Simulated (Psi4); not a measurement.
**AlHBr (SMILES [AlH][Br]), step by step**

We compute a structure relaxation (UB3LYP-D4/6-311G**), then vibrational wavenumbers of AlHBr. 

Program for the calculation: Psi4 1.11.

1 further run of the same task is left out (for a known fault of the program).

### 1 The system as given

The species is AlHBr (3 atoms), meant as a doublet with charge 0. SMILES: `[AlH][Br]`. The coordinates come from a PBE0-D4/def2-TZVP relaxation. The run starts from this shape.

Bond lengths: Al1–Br2 2.275 Å, Al1–H3 1.602 Å. Angles: Br2–Al1–H3 115.7°.

### 2 A structure relaxation at UB3LYP-D4/6-311G(d,p) (density fitting) (run 1)

File job.inp:

```
memory 1600 mb

molecule m {
  0 2
  Al
  Br 1 R2
  H 1 R3 2 A3

  R2 = 2.27524
  R3 = 1.602481
  A3 = 115.74055
  symmetry c1
}

set globals {
  reference    uks
  geom_maxiter 60
}

result = optimize("b3lyp-d4/6-311G**")
print_variables()
```

On the command line:

```console
psi4 -i job.inp -o job.out -n 1
```

job.out:

```text
[...]
  Running in c1 symmetry.
[...]
  Nuclear repulsion =  115.724119528997221
[...]
  Multiplicity = 2
[...]
  Nalpha       = 25
  Nbeta        = 24
[...]
    Number of basis functions: 76
[...]
   @DF-UKS iter   1: -2816.70760780721412   -1.29375e+00   2.95340e-02 DIIS/ADIIS
[...]
   @DF-UKS iter   7: -2817.22250797949573   -1.45519e-11   9.85828e-09 DIIS
[...]
   @S^2 Observed:                7.526882334E-01
[...]
  @DF-UKS Final Energy: -2817.22250797949573
   => Energetics <=
    Nuclear Repulsion Energy =            114.7702634254515317
    One-Electron Energy =               -4149.4008230484614614
    Two-Electron Energy =                1306.2042175416283953
    DFT Exchange-Correlation Energy =     -88.7929768965475148
    Empirical Dispersion Energy =          -0.0031890015670420
    VV10 Nonlocal Energy =                  0.0000000000000000
    Total Energy =                      -2817.2225079794957310
[...]
 Multipole Moments:
 ------------------------------------------------------------------------------------
     Multipole            Electronic (a.u.)      Nuclear  (a.u.)        Total (a.u.)
 ------------------------------------------------------------------------------------
 L = 1.  Multiply by 2.5417464519 to convert [e a0] to [Debye]
 Dipole X            :          1.6401562           -1.4691354            0.1710208
 Dipole Y            :         -5.0575089            5.7882200            0.7307111
 Dipole Z            :         -0.0000000            0.0000000           -0.0000000
 Magnitude           :                                                    0.7504577
[...]
  -Total Gradient:
     Atom            X                  Y                   Z
    ------   -----------------  -----------------  -----------------
       1       -0.000024161234    -0.000080586851    -0.000000000000
       2       -0.000001169824     0.000029209175     0.000000000001
       3        0.000012687224     0.000020659178     0.000000000000
[...]
    Final optimized geometry and variables:
    Molecular point group: c1
    Full point group: Cs
    Geometry (in Angstrom), charge = 0, multiplicity = 2:
    AL
    BR            1          R2
    H             1          R3      2          A3
    A3        =  115.7196935956
    R2        =    2.2951760507
    R3        =    1.6037281518
  Variable Map:
  ----------------------------------------------------------------------------
  "B3LYP-D4(BJ,EEQ)ATM DISPERSION CORRECTION ENERGY" =>      -0.003189001567
[...]
```

On the terminal:

```text
Optimizer: Optimization complete!
```

It took 9 s on 1 thread of Intel Xeon 6975P-C (Granite Rapids), shared host; peak memory 0.35 GiB.

The path in brief:

| step | energy from the first frame kept (eV) | largest force (eV/Å) |
| --- | --- | --- |
| 0 | 0.0000 | 0.2368 |
| 1 | -0.0023 | 0.0531 |
| 2 | -0.0024 | 0.0043 |

After the run. Bond lengths: Al1–Br2 2.295 Å, Al1–H3 1.604 Å. Angles: Br2–Al1–H3 115.7°.

### 3 Vibrational wavenumbers at UB3LYP-D4/6-311G(d,p) (density fitting) (run 2)

File calc.in:

```
memory 1.6 GB

molecule {
  0 2
  Al    -0.58366837    -1.19455258    -0.46540175
  Br     3.00243277     0.01898797     1.65095356
  H     -2.47834558     1.04271119    -1.23314267
  units au
}

set globals {
  reference                  uks
  t                          298.15
  rotational_symmetry_number 1
}

e, wfn = frequencies('b3lyp-d4/6-311G**', return_wfn=True)
```

On the command line:

```console
psi4 -i calc.in -o calc.out -n 1
```

calc.out:

```text
[...]
  Running in cs symmetry.
[...]
  Nuclear repulsion =  114.770297552022740
[...]
  Multiplicity = 2
[...]
  Nalpha       = 25
  Nbeta        = 24
[...]
    Number of basis functions: 76
[...]
   @DF-UKS iter   1: -2816.70619011771578   -1.30345e+00   3.81429e-02 DIIS/ADIIS
[...]
  Running in c1 symmetry.
[...]
   @DF-UKS iter  13: -2817.22250797961988   -1.36424e-12   1.98145e-09 DIIS
[...]
   @S^2 Observed:                7.526882747E-01
[...]
  @DF-UKS Final Energy: -2817.22250797961988
   => Energetics <=
    Nuclear Repulsion Energy =            114.7702900438909523
    One-Electron Energy =               -4149.4008602789090219
    Two-Electron Energy =                1306.2042275354829144
    DFT Exchange-Correlation Energy =     -88.7929762785035450
    Empirical Dispersion Energy =          -0.0031890015812392
    VV10 Nonlocal Energy =                  0.0000000000000000
    Total Energy =                      -2817.2225079796198770
[...]
 Multipole Moments:
 ------------------------------------------------------------------------------------
     Multipole            Electronic (a.u.)      Nuclear  (a.u.)        Total (a.u.)
 ------------------------------------------------------------------------------------
 L = 1.  Multiply by 2.5417464519 to convert [e a0] to [Debye]
 Dipole X            :          5.3146748           -5.9677381           -0.6530633
 Dipole Y            :         -0.1507881           -0.2189332           -0.3697213
 Dipole Z            :         -0.0030351            0.0027370           -0.0002981
 Magnitude           :                                                    0.7504570
[...]
  -Total Gradient:
     Atom            X                  Y                   Z
    ------   -----------------  -----------------  -----------------
       1        0.000070980784     0.000045552980     0.000000041685
       2       -0.000028523204    -0.000007137277     0.000000002553
       3       -0.000016537953    -0.000017639065    -0.000000021856
[...]
  ==> Harmonic Vibrational Analysis <==
[...]
  Freq [cm^-1]                 384.7598            540.5988           1807.0017
[...]
  IR activ [km/mol]            50.4980             105.8020            160.7822
[...]
  Total E_0, Enthalpy at 0 [K]                                                        -2817.21628320 [Eh]
[...]
  Total H, Enthalpy at  298.15 [K]                                                    -2817.21198488 [Eh]
[...]
  Total G, Gibbs energy at  298.15 [K]                                                -2817.24265259 [Eh]
[...]
```

The script printed:

```text
Warning: used thermodynamics relations inappropriate for low-frequency modes: ['384.7598' '540.5988']
```

Wall time 31 s (1 thread of Intel Xeon 6975P-C (Granite Rapids), shared host); peak memory 0.38 GiB.

### 4 Outcome

```
                                                                            quantity             value
                                  run 1, UB3LYP-D4/6-311G**: total energy at the end    -2817.22251 Eh
                                            run 1, UB3LYP-D4/6-311G**: dipole moment            1.91 D
                       run 1, UB3LYP-D4/6-311G**: HOMO energy (highest over α and β)          -5.91 eV
                        run 1, UB3LYP-D4/6-311G**: LUMO energy (lowest over α and β)          -3.22 eV
                                        run 1, UB3LYP-D4/6-311G**: dispersion energy      -8.37 kJ/mol
                                                     run 1, UB3LYP-D4/6-311G**: ⟨S²⟩             0.753
                               run 2, UB3LYP-D4/6-311G**: lowest harmonic wavenumber          385 cm⁻¹
                              run 2, UB3LYP-D4/6-311G**: highest harmonic wavenumber         1807 cm⁻¹
                                        run 2, UB3LYP-D4/6-311G**: zero-point energy       16.3 kJ/mol
run 2, UB3LYP-D4/6-311G**: ideal-gas entropy at 298.15 K (symmetry number 1 as used)  64.5 cal/(mol K)
```

**Reading.** The optimisation (run 1, UB3LYP-D4/6-311G**) took 3 steps and changed the energy by -0.002 eV. All 3 modes (run 2, UB3LYP-D4/6-311G**) are real, so the shape is a minimum at this level.
